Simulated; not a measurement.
# Ca2MgInC6N6: a trial structure relaxed

Aim: relax a trial structure of Ca2MgInC6N6 and see where it ends.

Program: an electronic-structure code. Level of theory: DFT PBE, scalar-relativistic, plane waves, PAW. These are calculated values, not measurements.

## 1. The structure to begin with

Symmetry: Fm-3m, No. 225, cubic system. The conventional cell has a = 10.492 Å, b = 10.492 Å, c = 10.492 Å, α = 90.00°, β = 90.00°, γ = 90.00°. Ca (site symmetry -43m) has 12 N at 3.75 Å and 12 C at 3.76 Å in its first shell of neighbours. Mg (site symmetry m-3m) has 6 N at 2.08 Å in its first shell of neighbours. In (site symmetry m-3m) is surrounded by 6 C at 2.00 Å. Around C (site symmetry 4mm) lie 1 N at 1.17 Å and 1 In at 2.00 Å. Around N (site symmetry 4mm) lie 1 C at 1.17 Å.

Coordinates:

```cif
data_structure
_symmetry_space_group_name_H-M 'Fm-3m'
_symmetry_Int_Tables_number 225
_cell_length_a 10.4920
_cell_length_b 10.4920
_cell_length_c 10.4920
_cell_angle_alpha 90.000
_cell_angle_beta 90.000
_cell_angle_gamma 90.000
_cell_volume 1154.98
loop_
_atom_site_label
_atom_site_type_symbol
_atom_site_symmetry_multiplicity
_atom_site_Wyckoff_symbol
_atom_site_fract_x
_atom_site_fract_y
_atom_site_fract_z
_atom_site_occupancy
Ca1 Ca 8 c 0.25000 0.75000 0.75000 1
Mg1 Mg 4 b 0.50000 0.00000 0.00000 1
In1 In 4 a 0.00000 0.00000 0.00000 1
C1 C 24 e 0.19072 0.00000 0.00000 1
N1 N 24 e 0.30223 0.00000 0.00000 1
```

Recipe of the guess: cyanide-bridged rock-salt net of two metals, 2 guest cations a cell (Fm-3m, No. 225). Lengths come from tabulated atomic sizes and are only a guess.

## 2. Probe: one point on a coarse mesh

The input, input.yaml:

```yaml
crystal:
  lattice:
    - [0.0, 5.246, 5.246]
    - [5.246, 0.0, 5.246]
    - [5.246, 5.246, 0.0]
  atoms:
    - { symbol: Ca, position: [0.25, 0.25, 0.25] }
    - { symbol: Ca, position: [0.75, 0.75, 0.75] }
    - { symbol: Mg, position: [0.5, 0.5, 0.5] }
    - { symbol: In, position: [0.0, 0.0, 0.0] }
    - { symbol: C, position: [0.80928326, 0.19071674, 0.19071674] }
    - { symbol: C, position: [0.19071674, 0.80928326, 0.19071674] }
    - { symbol: C, position: [0.19071674, 0.19071674, 0.80928326] }
    - { symbol: C, position: [0.19071674, 0.80928326, 0.80928326] }
    - { symbol: C, position: [0.80928326, 0.19071674, 0.80928326] }
    - { symbol: C, position: [0.80928326, 0.80928326, 0.19071674] }
    - { symbol: "N", position: [0.69776973, 0.30223027, 0.30223027] }
    - { symbol: "N", position: [0.30223027, 0.69776973, 0.30223027] }
    - { symbol: "N", position: [0.30223027, 0.30223027, 0.69776973] }
    - { symbol: "N", position: [0.30223027, 0.69776973, 0.69776973] }
    - { symbol: "N", position: [0.69776973, 0.30223027, 0.69776973] }
    - { symbol: "N", position: [0.69776973, 0.69776973, 0.30223027] }
basis:
  ecutwfc: 420
kpoints:
  mp_grid: { grid: [4, 4, 4] }
hamiltonian:
  xc: pbe
scf:
  occupations: { method: gaussian, width: 0.1 }
  lower_state_search: "off"
output:
  forces: true
  stress: true
  eigenvalues: true
```

Started as:

```
$ dft run input.yaml --threads 1 --pin off --max-ram 2560MiB --backend cpu --events-out ev --progress --plain --runs-dir out
```

The log of the run, cut to the lines that bear on the results:

```text
Warning: RAYON_NUM_THREADS=1 ignored (pool sized by the plan → 1); use --threads N
[...]
Pseudopotentials: kind: paw
Pseudopotential: Ca, paw, valence charge 10, recommended cutoff 420 eV (normal), Ca.paw
Pseudopotential: Mg, paw, valence charge 10, recommended cutoff 420 eV (normal), Mg.paw
Pseudopotential: In, paw, valence charge 13, recommended cutoff 420 eV (normal), In.paw
Pseudopotential: C, paw, valence charge 4, recommended cutoff 420 eV (normal), C.paw
Pseudopotential: N, paw, valence charge 5, recommended cutoff 420 eV (normal), N.paw
Functional definition: PBE
[...]
Crystal: 16 atoms, lattice volume = 288.745 Å³
[...]
Entropy (-TS):   -0.055192 eV (-3.450 meV/atom)
Fermi energy:    5.947333 eV
[...]
--- Forces (eV/Å), atoms counted from 1 ---
  atom   1  Ca    -0.00000000     0.00000000     0.00000000
  atom   2  Ca    -0.00000000     0.00000000    -0.00000000
  atom   3  Mg     0.00000000     0.00000000     0.00000000
  atom   4  In    -0.00000000     0.00000000     0.00000000
  atom   5  C      5.09719506     0.00000000    -0.00000000
  atom   6  C     -0.00000000     5.09719506     0.00000000
  atom   7  C      0.00000000     0.00000000     5.09719506
  atom   8  C     -5.09719506    -0.00000000    -0.00000000
[...]
--- Stress (GPa, compression-positive) ---
       15.277049       0.000000      -0.000000
       -0.000000      15.277049       0.000000
       -0.000000       0.000000      15.277049
  P = ⅓ Tr σ = 15.2770 GPa (152.770 kbar)
--- Band table (eV; the first three rows and the last of 8) ---
[...]
```

Run time: 5.9 s. Hardware: 1 thread of AMD EPYC 9R14 (Zen 4), shared host; peak memory 0.63 GiB.

The probe gives pressure 15.3 GPa, largest force 5.10 eV/Å, gap on this mesh none (metal). A guess like this is first relaxed loosely on the coarse mesh.

## 3. Spin check on a coarse mesh

The input, input.yaml:

```yaml
crystal:
  lattice:
    - [0.0, 5.246, 5.246]
    - [5.246, 0.0, 5.246]
    - [5.246, 5.246, 0.0]
  atoms:
    - { symbol: Ca, position: [0.25, 0.25, 0.25] }
    - { symbol: Ca, position: [0.75, 0.75, 0.75] }
    - { symbol: Mg, position: [0.5, 0.5, 0.5] }
    - { symbol: In, position: [0.0, 0.0, 0.0] }
    - { symbol: C, position: [0.80928326, 0.19071674, 0.19071674], spin: 1.0 }
    - { symbol: C, position: [0.19071674, 0.80928326, 0.19071674], spin: 1.0 }
    - { symbol: C, position: [0.19071674, 0.19071674, 0.80928326], spin: 1.0 }
    - { symbol: C, position: [0.19071674, 0.80928326, 0.80928326], spin: 1.0 }
    - { symbol: C, position: [0.80928326, 0.19071674, 0.80928326], spin: 1.0 }
    - { symbol: C, position: [0.80928326, 0.80928326, 0.19071674], spin: 1.0 }
    - { symbol: "N", position: [0.69776973, 0.30223027, 0.30223027], spin: 1.0 }
    - { symbol: "N", position: [0.30223027, 0.69776973, 0.30223027], spin: 1.0 }
    - { symbol: "N", position: [0.30223027, 0.30223027, 0.69776973], spin: 1.0 }
    - { symbol: "N", position: [0.30223027, 0.69776973, 0.69776973], spin: 1.0 }
    - { symbol: "N", position: [0.69776973, 0.30223027, 0.69776973], spin: 1.0 }
    - { symbol: "N", position: [0.69776973, 0.69776973, 0.30223027], spin: 1.0 }
basis:
  ecutwfc: 420
kpoints:
  mp_grid: { grid: [4, 4, 4] }
hamiltonian:
  xc: pbe
scf:
  occupations: { method: gaussian, width: 0.1 }
  lower_state_search: "off"
output:
  forces: true
  stress: true
  eigenvalues: true
  populations: true
magnetization:
  spin_polarized: true
```

Started as:

```
$ dft run input.yaml --threads 1 --pin off --max-ram 2560MiB --backend cpu --events-out ev --progress --plain --runs-dir out
```

The log of the run:

```text
[... 60 lines left out ...]
SCF 1 converged in 19 iterations: F = -14954.637560 eV  dr2 = 6.70e-11
SCF converged after 19 iterations
Magnetization: 0.6147 μB (48.8073 up, 48.1927 down)
Absolute magnetization: 0.6334 μB (∫|ρ↑−ρ↓|, with the PAW one-centre terms)
Spin contamination: 0.0043 ħ² per cell (⟨S²⟩ above its minimum at these occupations)
Per-site moments (μB) at R_I (Å): [(0.09237973895242242, 1.5467684058957318), (0.09237973895242252, 1.5467684058957318), (0.0005184885281133902, 0.8559375029534999), (0.003387401020723503, 0.8254125148830002), (-0.00042100224222822404, 0.4826249821635002), (-0.0004210022422281906, 0.4826249821635002), (-0.0004210022422282192, 0.4826249821635002), (-0.0004210022422282087, 0.4826249821635), (-0.0004210022422282383, 0.4826249821635), (-0.00042100224222819943, 0.4826249821635), (0.012352849812805388, 0.4826249821635002), (0.01235284981280539, 0.4826249821635002), (0.012352849812805372, 0.4826249821635002), (0.012352849812805386, 0.4826249821635), (0.012352849812805359, 0.4826249821635), (0.012352849812805385, 0.4826249821635)]
Free energy (F): -14954.637560 eV
Harris-Foulkes:  -14954.637560 eV  (|F-HF|=5.64e-11)
Internal energy: -14954.594690 eV  (E = F + TS)
E sigma→0 (E₀):  -14954.616125 eV
Entropy (-TS):   -0.042870 eV (-2.679 meV/atom)
Fermi energy:    5.937251 eV
--- Per-component energies (eV) ---
  E_band       = -1054.698339
  E_kinetic    = 2180.591582
  E_local      = -8575.124600  (includes V_loc(G=0)·N_el)
  E_nonlocal   = 1056.243460
  E_hartree    = 3090.210845
  E_xc         = -1154.841654
  E_vxc        = -1275.949824  (∫ρ·V_xc dr)
  E_paw        = -7527.982244  (= ΣΔE_a)
  E_vpaw       = -620.881199  (= ΣTr[D̂ρ^β])
  E_aug_tail   = 0.000666  (compensation charges beyond the density's cutoff)
  E_ewald      = -4023.692744
  E_smearing   = -0.042870  (= −TS)
  E_closure    = 0.000000  (closes the sum)
  Σ components = -14954.637560   (vs F -14954.637560, Δ=0.00e0)
--- Forces (eV/Å), atoms counted from 1 ---
  atom   1  Ca    -0.00000000    -0.00000000     0.00000000
  atom   2  Ca     0.00000000     0.00000000     0.00000000
  atom   3  Mg     0.00000000    -0.00000000     0.00000000
  atom   4  In    -0.00000000     0.00000000     0.00000000
  atom   5  C      5.13075498     0.00000000    -0.00000000
  atom   6  C     -0.00000000     5.13075498     0.00000000
  atom   7  C     -0.00000000    -0.00000000     5.13075498
  atom   8  C     -5.13075498    -0.00000000     0.00000000
  atom   9  C     -0.00000000    -5.13075498    -0.00000000
  atom  10  C     -0.00000000     0.00000000    -5.13075498
  atom  11  N      0.13358814    -0.00000000     0.00000000
  atom  12  N      0.00000000     0.13358814    -0.00000000
  atom  13  N     -0.00000000     0.00000000     0.13358814
  atom  14  N     -0.13358814     0.00000000     0.00000000
  atom  15  N     -0.00000000    -0.13358814     0.00000000
  atom  16  N     -0.00000000     0.00000000    -0.13358814
  max |Σ_I F_I| component: 1.86e-15 eV/Å
--- Stress (GPa, compression-positive) ---
       15.297615      -0.000000       0.000000
        0.000000      15.297615      -0.000000
        0.000000       0.000000      15.297615
  P = ⅓ Tr σ = 15.2976 GPa (152.976 kbar)
--- Band table (eV; the first three rows and the last of 16) ---
  k-point 0 ↑: bands = ["-69.7819", "-38.5032", "-38.5031", "-36.5432", "-36.5432", "-36.5432", "-19.4337", "-19.4337", "-19.4337", "-19.4323", "-19.4323", "-19.4323", "-14.3583", "-14.1065", "-14.1065", "-14.1065", "-14.0402", "-14.0402", "-10.5696", "-10.5696", "-9.7018", "-9.7018", "-9.7018", "-6.8950", "-3.8691", "-3.8691", "-3.8691", "-3.5619", "-1.7741", "-1.7741", "-1.2011", "-1.2011", "-1.2011", "-1.1910", "-1.1910", "-1.1910", "-0.2281", "-0.2281", "-0.2281", "-0.2122", "-0.2122", "-0.2122", "0.3546", "0.3546", "0.3546", "2.5530", "2.5530", "4.4648", "5.7567", "5.7567", "5.7567", "6.0483", "6.2703", "6.2703", "6.3831", "6.3831", "6.3831", "7.0338", "7.0338", "7.2058", "7.2058", "7.2058", "7.8501", "7.8501", "7.8501", "8.2379", "8.2379", "8.2379", "9.1188", "9.1188", "9.1188"]
  k-point 1 ↑: bands = ["-69.7819", "-38.5032", "-38.5031", "-36.5432", "-36.5432", "-36.5432", "-19.4336", "-19.4335", "-19.4335", "-19.4326", "-19.4325", "-19.4325", "-14.3243", "-14.1431", "-14.1028", "-14.1028", "-14.0437", "-14.0437", "-10.5714", "-10.5714", "-9.7017", "-9.7017", "-9.7017", "-6.8247", "-4.3852", "-3.7327", "-3.7327", "-2.9522", "-2.2473", "-2.2473", "-1.6614", "-1.1539", "-1.1539", "-0.8574", "-0.8406", "-0.8406", "-0.3748", "-0.3748", "-0.3343", "-0.1372", "-0.1313", "-0.1313", "0.2627", "0.3490", "0.3490", "2.5137", "2.5137", "4.8405", "5.9004", "5.9851", "5.9851", "6.1799", "6.3699", "6.3699", "6.4966", "6.4966", "6.5030", "6.9428", "6.9428", "7.1238", "7.2643", "7.2643", "7.5499", "7.8240", "7.8240", "8.1309", "8.1309", "8.4199", "8.7075", "9.1592", "9.1592"]
  k-point 2 ↑: bands = ["-69.7819", "-38.5032", "-38.5032", "-36.5432", "-36.5432", "-36.5432", "-19.4332", "-19.4332", "-19.4330", "-19.4330", "-19.4330", "-19.4330", "-14.2596", "-14.2103", "-14.0986", "-14.0986", "-14.0478", "-14.0478", "-10.5732", "-10.5732", "-9.7017", "-9.7015", "-9.7015", "-6.7461", "-4.6653", "-3.5306", "-3.5306", "-2.6467", "-2.6467", "-2.3294", "-2.1854", "-0.9920", "-0.9920", "-0.7048", "-0.7048", "-0.6447", "-0.5941", "-0.5941", "-0.5106", "-0.0175", "-0.0175", "0.0477", "0.0612", "0.3502", "0.3502", "2.4686", "2.4686", "5.5974", "5.6739", "6.3237", "6.3237", "6.3521", "6.4429", "6.4429", "6.6633", "6.6633", "6.7517", "6.7760", "6.7760", "7.0360", "7.0996", "7.3844", "7.3844", "7.5405", "7.5405", "8.2370", "8.2370", "8.6724", "8.7687", "8.8006", "9.0360"]
  k-point 7 ↓: bands = ["-69.7816", "-38.4697", "-38.4697", "-36.5430", "-36.5430", "-36.5430", "-19.3956", "-19.3956", "-19.3945", "-19.3945", "-19.3934", "-19.3934", "-14.2267", "-14.1543", "-14.0849", "-14.0849", "-14.0467", "-14.0202", "-10.5754", "-10.5690", "-9.6972", "-9.6972", "-9.6969", "-6.6995", "-4.3708", "-3.7152", "-3.7152", "-3.1038", "-2.5087", "-1.8250", "-1.8250", "-1.2650", "-1.0536", "-0.8760", "-0.8760", "-0.5048", "-0.3752", "-0.3332", "-0.3332", "-0.2475", "0.0118", "0.0118", "0.1442", "0.3974", "0.3974", "2.3833", "2.5328", "6.0410", "6.0410", "6.5441", "6.5441", "6.7043", "6.7308", "6.7326", "6.7326", "6.8075", "6.9298", "6.9844", "6.9844", "7.1668", "7.1668", "7.4853", "7.5134", "7.6570", "7.7078", "7.7078", "7.9993", "8.0258", "8.0258", "8.3668", "8.4885"]
--- Löwdin populations: 16 sites ---
  site symbol       q [e]    m [muB]
     0     Ca      9.0771     0.1549
     1     Ca      9.0771     0.1549
     2     Mg      8.4715    -0.0006
     3     In     12.3687     0.0098
     4      C      4.1528     0.0087
     5      C      4.1528     0.0087
     6      C      4.1528     0.0087
     7      C      4.1528     0.0087
     8      C      4.1528     0.0087
     9      C      4.1528     0.0087
    10      N      5.3635     0.0302
    11      N      5.3635     0.0302
    12      N      5.3635     0.0302
    13      N      5.3635     0.0302
    14      N      5.3635     0.0302
    15      N      5.3635     0.0302
  spilling = 0.009362 (of n_electrons = 97.000000)
```

Wall time 22 s (1 thread of AMD EPYC 9R14 (Zen 4), shared host); peak memory 0.82 GiB.

Site by site:

```tsv
atom	moment in the atom's sphere (μB)	Löwdin electrons
Ca1	0.09	9.08
Ca2	0.09	9.08
Mg3	0.00	8.47
In4	0.00	12.37
C5	0.00	4.15
C6	0.00	4.15
C7	0.00	4.15
C8	0.00	4.15
C9	0.00	4.15
C10	0.00	4.15
N11	0.01	5.36
N12	0.01	5.36
N13	0.01	5.36
N14	0.01	5.36
N15	0.01	5.36
N16	0.01	5.36
```

The Löwdin counts miss 0.91 of the 97 electrons, which the atomic orbitals do not span, so they are no charges.

The same cell is solved with trial moments on C and N. The largest site moment that stays is 0.09 μB and the cell's total 0.61 μB. The workflow keeps spin only above 0.25 μB on a site, so the next run goes without spin, although a moment survived, so a magnetic state may lie a little lower.

(Part 1 of 3 ends here.)
